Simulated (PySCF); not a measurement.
# C2H9BClP: NMR shifts at several levels of theory, part 2 of 2

PySCF 2.14.0. Atoms count from 0.

## (9) NMR shieldings: PBE0/aug-cc-pVDZ

The job: settings as JSON, then the geometry in Å.

```
{"job": {"kind": "nmr", "xc": "PBE0", "basis": "aug-cc-pVDZ", "pop": true}, "charge": 0, "multiplicity": 1}
P      1.752183     0.424299     0.400826
B      0.370302     0.374307    -0.981478
C     -0.865501    -0.609944    -0.646679
C     -1.698980    -0.284881     0.569067
Cl    -0.752870    -0.491430     2.102322
H      1.583535     1.185740     1.579022
H      2.956074     0.989658    -0.089548
H      2.251324    -0.785576     0.942224
H      1.048994     0.011555    -1.935515
H      0.086776     1.565948    -1.065624
H     -0.555214    -1.668124    -0.598520
H     -1.545154    -0.543747    -1.517506
H     -2.571284    -0.942057     0.691115
H     -2.039769     0.759936     0.569094
```

With the program's defaults for keys left out, this is: GIAO PBE0/aug-cc-pVDZ NMR shielding, non-relativistic, gas phase.

The log of the run:

```text
coarse grid: 12088 points
cycle   1  E = -907.5392142912  dE =  2.540e-01  |g| = 4.143e-01  |ddm| = 8.952e+00
cycle   2  E = -907.5235397332  dE =  1.567e-02  |g| = 4.766e-01  |ddm| = 2.911e+00
cycle   3  E = -907.5967905766  dE = -7.325e-02  |g| = 4.358e-02  |ddm| = 1.364e+00
cycle   4  E = -907.5972064886  dE = -4.159e-04  |g| = 2.061e-02  |ddm| = 1.385e-01
cycle   5  E = -907.5973191646  dE = -1.127e-04  |g| = 5.730e-03  |ddm| = 6.039e-02
cycle   6  E = -907.5973273715  dE = -8.207e-06  |g| = 1.332e-03  |ddm| = 1.499e-02
final grid: 105648 points
cycle   7  E = -907.6168494481  dE = -2.378e-05  |g| = 5.763e-03  |ddm| = 1.817e-01
cycle   8  E = -907.6168452507  dE =  4.197e-06  |g| = 6.974e-03  |ddm| = 3.594e-02
cycle   9  E = -907.6168590104  dE = -1.376e-05  |g| = 7.176e-04  |ddm| = 1.696e-02
cycle  10  E = -907.6168591585  dE = -1.481e-07  |g| = 1.377e-04  |ddm| = 1.823e-03
cycle  11  E = -907.6168591630  dE = -4.580e-09  |g| = 5.260e-05  |ddm| = 4.039e-04
cycle  12  E = -907.6168591637  dE = -6.780e-10  |g| = 1.187e-05  |ddm| = 1.455e-04
converged SCF energy = -907.6168591637

GIAO shielding tensors (ppm)
atom      isotropic    diamagn.    paramagn.     s11        s22        s33       span
  0 P      516.430     959.376    -442.946    473.703    506.612    568.976     95.273
  1 B      143.141     225.161     -82.020    132.310    138.482    158.631     26.321
  2 C      173.482     196.493     -23.011    159.238    172.577    188.632     29.395
  3 C      135.765     226.212     -90.447     95.070    141.185    171.041     75.971
  4 Cl     852.558    1145.477    -292.919    728.054    816.228   1013.393    285.339
  5 H       26.554      28.968      -2.414     21.529     26.228     31.905     10.376
  6 H       27.077      27.140      -0.062     22.607     23.797     34.828     12.221
  7 H       26.900      28.707      -1.807     22.501     25.613     32.585     10.084
  8 H       29.428      26.853       2.575     25.313     29.184     33.788      8.475
  9 H       29.539      28.006       1.533     25.960     28.902     33.755      7.795
 10 H       30.275      26.257       4.018     26.354     29.009     35.462      9.108
 11 H       29.978      30.456      -0.478     24.908     28.063     36.962     12.053
 12 H       27.190      31.033      -3.843     20.542     27.249     33.778     13.236
 13 H       27.512      31.820      -4.308     22.630     26.730     33.176     10.546
```

Wall time 25 s (1 thread of Arm Neoverse V2, shared host); peak memory 0.95 GiB.

In short: δ C3 59.4, C2 21.6, P0 -144.4, B1 -33.0, H5 4.55, H12 4.04 ppm (means over like atoms).

## (10) Nuclear shieldings: PBE0/IGLO-III

Same as in step 9 but for these lines:

```diff
@@ -1,2 +1,2 @@
-{"job": {"kind": "nmr", "xc": "PBE0", "basis": "aug-cc-pVDZ", "pop": true}, "charge": 0, "multiplicity": 1}
+{"job": {"kind": "nmr", "xc": "PBE0", "basis": "IGLO-III", "pop": true}, "charge": 0, "multiplicity": 1}
 P      1.752183     0.424299     0.400826
```

Method: GIAO PBE0/IGLO-III NMR shielding, non-relativistic, gas phase.

The log of the run:

```text
coarse grid: 12088 points
cycle   1  E = -907.5911555021  dE =  1.367e-01  |g| = 4.772e-01  |ddm| = 2.475e+00
cycle   2  E = -907.5737729356  dE =  1.738e-02  |g| = 5.055e-01  |ddm| = 1.107e+00
cycle   3  E = -907.6502859028  dE = -7.651e-02  |g| = 6.860e-02  |ddm| = 5.632e-01
cycle   4  E = -907.6512411622  dE = -9.553e-04  |g| = 2.989e-02  |ddm| = 9.605e-02
cycle   5  E = -907.6514380254  dE = -1.969e-04  |g| = 6.685e-03  |ddm| = 3.728e-02
cycle   6  E = -907.6514463359  dE = -8.310e-06  |g| = 2.985e-03  |ddm| = 6.034e-03
final grid: 105648 points
cycle   7  E = -907.6635871172  dE = -8.420e-05  |g| = 6.552e-03  |ddm| = 5.181e-02
cycle   8  E = -907.6635849233  dE =  2.194e-06  |g| = 6.684e-03  |ddm| = 1.086e-02
cycle   9  E = -907.6635953722  dE = -1.045e-05  |g| = 8.388e-04  |ddm| = 5.776e-03
cycle  10  E = -907.6635955308  dE = -1.586e-07  |g| = 1.967e-04  |ddm| = 8.583e-04
cycle  11  E = -907.6635955384  dE = -7.659e-09  |g| = 7.001e-05  |ddm| = 3.127e-04
cycle  12  E = -907.6635955396  dE = -1.151e-09  |g| = 1.811e-05  |ddm| = 6.324e-05
cycle  13  E = -907.6635955397  dE = -8.549e-11  |g| = 2.729e-06  |ddm| = 1.771e-05
converged SCF energy = -907.6635955397

GIAO shielding tensors (ppm)
atom      isotropic    diamagn.    paramagn.     s11        s22        s33       span
  0 P      441.223     971.184    -529.961    393.454    423.561    506.653    113.198
  1 B      135.854     191.700     -55.846    124.962    130.389    152.210     27.249
  2 C      161.603     249.109     -87.507    145.967    160.227    178.615     32.648
  3 C      122.844     241.563    -118.719     81.324    129.833    157.376     76.052
  4 Cl     825.025    1148.628    -323.603    681.029    782.056   1011.991    330.962
  5 H       26.450      29.602      -3.152     21.611     26.179     31.560      9.949
  6 H       26.927      28.578      -1.650     22.573     23.825     34.384     11.810
  7 H       26.773      29.564      -2.791     22.569     25.520     32.230      9.661
  8 H       29.515      28.809       0.706     25.484     29.203     33.858      8.374
  9 H       29.615      29.696      -0.081     26.184     28.883     33.778      7.593
 10 H       30.340      30.965      -0.626     26.417     29.055     35.547      9.130
 11 H       30.091      28.937       1.154     24.959     28.226     37.087     12.129
 12 H       27.254      27.307      -0.053     20.524     27.354     33.884     13.360
 13 H       27.568      29.165      -1.597     22.558     26.849     33.297     10.739
```

It took 46 s on 1 thread of Arm Neoverse V2, shared host; peak memory 1 GiB.

This run: δ C3 60.9, C2 22.2, P0 -134.5, B1 -35.9, H5 4.66, H12 3.96 ppm (means over like atoms).

## (11) Shielding tensors: PBE0/pcSseg-0

Same as in step 10 but for these lines:

```diff
@@ -1,2 +1,2 @@
-{"job": {"kind": "nmr", "xc": "PBE0", "basis": "IGLO-III", "pop": true}, "charge": 0, "multiplicity": 1}
+{"job": {"kind": "nmr", "xc": "PBE0", "basis": "pcSseg-0", "pop": true}, "charge": 0, "multiplicity": 1}
 P      1.752183     0.424299     0.400826
```

With the program's defaults for keys left out, this is: GIAO PBE0/pcSseg-0 NMR shielding, non-relativistic, gas phase.

The log of the run:

```text
coarse grid: 12088 points
cycle   1  E = -906.2913124550  dE =  1.456e-01  |g| = 3.897e-01  |ddm| = 3.355e+00
cycle   2  E = -906.2953027819  dE = -3.990e-03  |g| = 3.961e-01  |ddm| = 1.607e+00
cycle   3  E = -906.3429568859  dE = -4.765e-02  |g| = 3.643e-02  |ddm| = 7.394e-01
cycle   4  E = -906.3432582573  dE = -3.014e-04  |g| = 1.402e-02  |ddm| = 6.372e-02
cycle   5  E = -906.3433105363  dE = -5.228e-05  |g| = 2.056e-03  |ddm| = 1.849e-02
cycle   6  E = -906.3433116699  dE = -1.134e-06  |g| = 8.566e-04  |ddm| = 4.366e-03
final grid: 105648 points
cycle   7  E = -906.4159064321  dE = -1.042e-05  |g| = 5.079e-03  |ddm| = 2.775e-02
cycle   8  E = -906.4159038486  dE =  2.583e-06  |g| = 5.979e-03  |ddm| = 1.585e-02
cycle   9  E = -906.4159136715  dE = -9.823e-06  |g| = 4.863e-04  |ddm| = 8.752e-03
cycle  10  E = -906.4159137365  dE = -6.503e-08  |g| = 4.679e-05  |ddm| = 7.516e-04
cycle  11  E = -906.4159137369  dE = -4.127e-10  |g| = 2.972e-05  |ddm| = 1.253e-04
converged SCF energy = -906.4159137369

GIAO shielding tensors (ppm)
atom      isotropic    diamagn.    paramagn.     s11        s22        s33       span
  0 P      558.058     963.819    -405.760    522.018    559.200    592.958     70.940
  1 B      140.052     179.152     -39.100    125.703    138.456    155.997     30.294
  2 C      173.196     243.469     -70.272    156.433    172.683    190.473     34.040
  3 C      131.455     247.723    -116.268     87.951    136.914    169.500     81.550
  4 Cl     888.746    1145.514    -256.768    754.166    867.420   1044.651    290.484
  5 H       28.892      28.165       0.727     23.009     28.751     34.916     11.907
  6 H       29.363      28.912       0.451     24.808     25.322     37.959     13.151
  7 H       29.264      28.212       1.051     24.128     27.955     35.707     11.579
  8 H       30.302      27.635       2.667     24.638     30.312     35.956     11.317
  9 H       30.352      26.677       3.674     25.286     30.147     35.622     10.336
 10 H       32.002      29.136       2.866     27.791     30.589     37.627      9.836
 11 H       31.696      29.804       1.892     25.984     29.427     39.677     13.694
 12 H       29.068      30.497      -1.428     22.058     28.808     36.339     14.282
 13 H       29.284      28.926       0.358     24.077     28.334     35.440     11.362
```

Run time: 5.4 s. Hardware: 1 thread of Arm Neoverse V2, shared host; peak memory 0.47 GiB.

This run: δ C3 62.1, C2 20.3, P0 -276.6, B1 -35.2, H5 3.66, H12 3.66 ppm (means over like atoms).

## (12) NMR shieldings: PBE0/pcSseg-2

Same as in step 11 but for these lines:

```diff
@@ -1,2 +1,2 @@
-{"job": {"kind": "nmr", "xc": "PBE0", "basis": "pcSseg-0", "pop": true}, "charge": 0, "multiplicity": 1}
+{"job": {"kind": "nmr", "xc": "PBE0", "basis": "pcSseg-2", "pop": true}, "charge": 0, "multiplicity": 1}
 P      1.752183     0.424299     0.400826
```

Method: GIAO PBE0/pcSseg-2 NMR shielding, non-relativistic, gas phase.

The log of the run:

```text
coarse grid: 12088 points
cycle   1  E = -907.6067048097  dE =  2.006e-01  |g| = 4.463e-01  |ddm| = 2.426e+00
cycle   2  E = -907.5891557636  dE =  1.755e-02  |g| = 5.053e-01  |ddm| = 1.021e+00
cycle   3  E = -907.6668350418  dE = -7.768e-02  |g| = 5.294e-02  |ddm| = 5.929e-01
cycle   4  E = -907.6673676079  dE = -5.326e-04  |g| = 2.627e-02  |ddm| = 8.723e-02
cycle   5  E = -907.6675175879  dE = -1.500e-04  |g| = 6.134e-03  |ddm| = 3.082e-02
cycle   6  E = -907.6675250554  dE = -7.467e-06  |g| = 2.620e-03  |ddm| = 6.437e-03
final grid: 105648 points
cycle   7  E = -907.6795168504  dE = -8.632e-05  |g| = 6.498e-03  |ddm| = 4.589e-02
cycle   8  E = -907.6795147692  dE =  2.081e-06  |g| = 6.553e-03  |ddm| = 9.905e-03
cycle   9  E = -907.6795251809  dE = -1.041e-05  |g| = 8.743e-04  |ddm| = 6.003e-03
cycle  10  E = -907.6795253525  dE = -1.716e-07  |g| = 2.164e-04  |ddm| = 1.082e-03
cycle  11  E = -907.6795253624  dE = -9.939e-09  |g| = 6.897e-05  |ddm| = 3.080e-04
cycle  12  E = -907.6795253635  dE = -1.102e-09  |g| = 2.109e-05  |ddm| = 6.428e-05
cycle  13  E = -907.6795253636  dE = -1.044e-10  |g| = 3.351e-06  |ddm| = 1.978e-05
converged SCF energy = -907.6795253636

GIAO shielding tensors (ppm)
atom      isotropic    diamagn.    paramagn.     s11        s22        s33       span
  0 P      435.562     966.185    -530.623    388.690    419.170    498.827    110.137
  1 B      135.985     185.945     -49.960    124.984    130.568    152.402     27.418
  2 C      161.804     242.854     -81.050    146.226    160.417    178.768     32.542
  3 C      122.044     238.950    -116.906     79.989    128.890    157.254     77.265
  4 Cl     822.870    1148.039    -325.168    681.709    782.353   1004.550    322.841
  5 H       26.561      29.244      -2.683     21.657     26.215     31.811     10.154
  6 H       26.964      28.093      -1.129     22.641     23.857     34.394     11.753
  7 H       26.786      28.986      -2.200     22.607     25.466     32.283      9.676
  8 H       29.441      28.706       0.735     25.327     29.171     33.825      8.498
  9 H       29.549      28.788       0.761     25.996     28.877     33.773      7.777
 10 H       30.226      30.135       0.091     26.266     28.909     35.504      9.238
 11 H       29.940      28.885       1.056     24.732     27.994     37.095     12.364
 12 H       27.102      27.370      -0.268     20.297     27.114     33.894     13.597
 13 H       27.435      28.798      -1.363     22.463     26.635     33.207     10.744
```

It took 58 s on 1 thread of Arm Neoverse V2, shared host; peak memory 1.2 GiB.

This run: δ C3 62.1, C2 22.3, P0 -139.0, B1 -36.9, H5 4.47, H12 3.98 ppm (means over like atoms).

## (13) Comparing the runs: NMR shifts

Shifts (ppm) of some atoms, chosen among heavy atoms and hydrogens apart, means over like atoms, with basis size and wall time:

```tsv
run	C3	C2	H5	H8	P0	B1	Cl4	functions	time
PBE0/6-31G*	54.8	18.6	4.27	1.87	-107.5	-33.8	71	96	9 s
PBE0/6-311+G(2d,p)	60.3	21.5	4.65	1.88	-140.6	-36.5	120	205	29 s
PBE0/def2-SVP	56.2	17.9	4.18	1.65	-136.8	-34.6	87	123	13 s
PBE0/def2-TZVP	60.4	21.4	4.68	1.87	-139.7	-37.0	116	221	30 s
PBE0/cc-pVDZ	59.1	21.2	4.24	1.74	-128.4	-32.0	96	123	12 s
PBE0/cc-pVTZ	60.3	21.6	4.50	1.76	-139.8	-36.8	109	284	43 s
PBE0/aug-cc-pVDZ	59.4	21.6	4.55	1.91	-144.4	-33.0	115	204	25 s
PBE0/IGLO-III	60.9	22.2	4.66	1.81	-134.5	-35.9	120	283	46 s
PBE0/pcSseg-0	62.1	20.3	3.66	2.51	-276.6	-35.2	64	71	5.4 s
PBE0/pcSseg-2	62.1	22.3	4.47	1.75	-139.0	-36.9	118	320	58 s
```

## (14) Results

The summary covers parts 1 to 2.

| quantity | value |
| --- | --- |
| point group | C1 |
| rotational constants (main isotopes) | 3.87, 2.06, 1.43 GHz |
| 13C shifts against TMS (PBE0/6-31G*) | 54.8, 18.6 ppm |
| 1H shifts against TMS (PBE0/6-31G*, means over atoms taken as alike) | 4.27, 3.76, 1.87, 1.12 ppm |
| 31P shifts against H3PO4 (PBE0/6-31G*) | -107.5 ppm |
| 11B shifts against BF3·OEt2 (PBE0/6-31G*) | -33.8 ppm |
| 35Cl shifts against HCl (PBE0/6-31G*) | 71 ppm |
| range of the shift of P0 | -276.6 to -107.5 ppm |

**Reading.** Single values in the summary come from the first sound run of each kind (PBE0/6-31G*), which need not be the best level. The start of the PBE0/def2-SVP relaxation was shaken at random by about 0.01 Å, so part of the energy gained, and of the first lengths quoted, undoes that. Over 6 steps the energy fell by 0.379 eV; of the close pairs, P0–H7 changed most, 1.349 to 1.416 Å. No frequency check was run at this level, so the end point may be a saddle. At PBE0/6-31G*: The largest span, 304 ppm, is at Cl4, where the paramagnetic term is -288 ppm. Across the 10 runs the shift of P0 moves most, between -276.6 (PBE0/pcSseg-0) and -107.5 ppm (PBE0/6-31G*). Part of that comes from the computed reference.
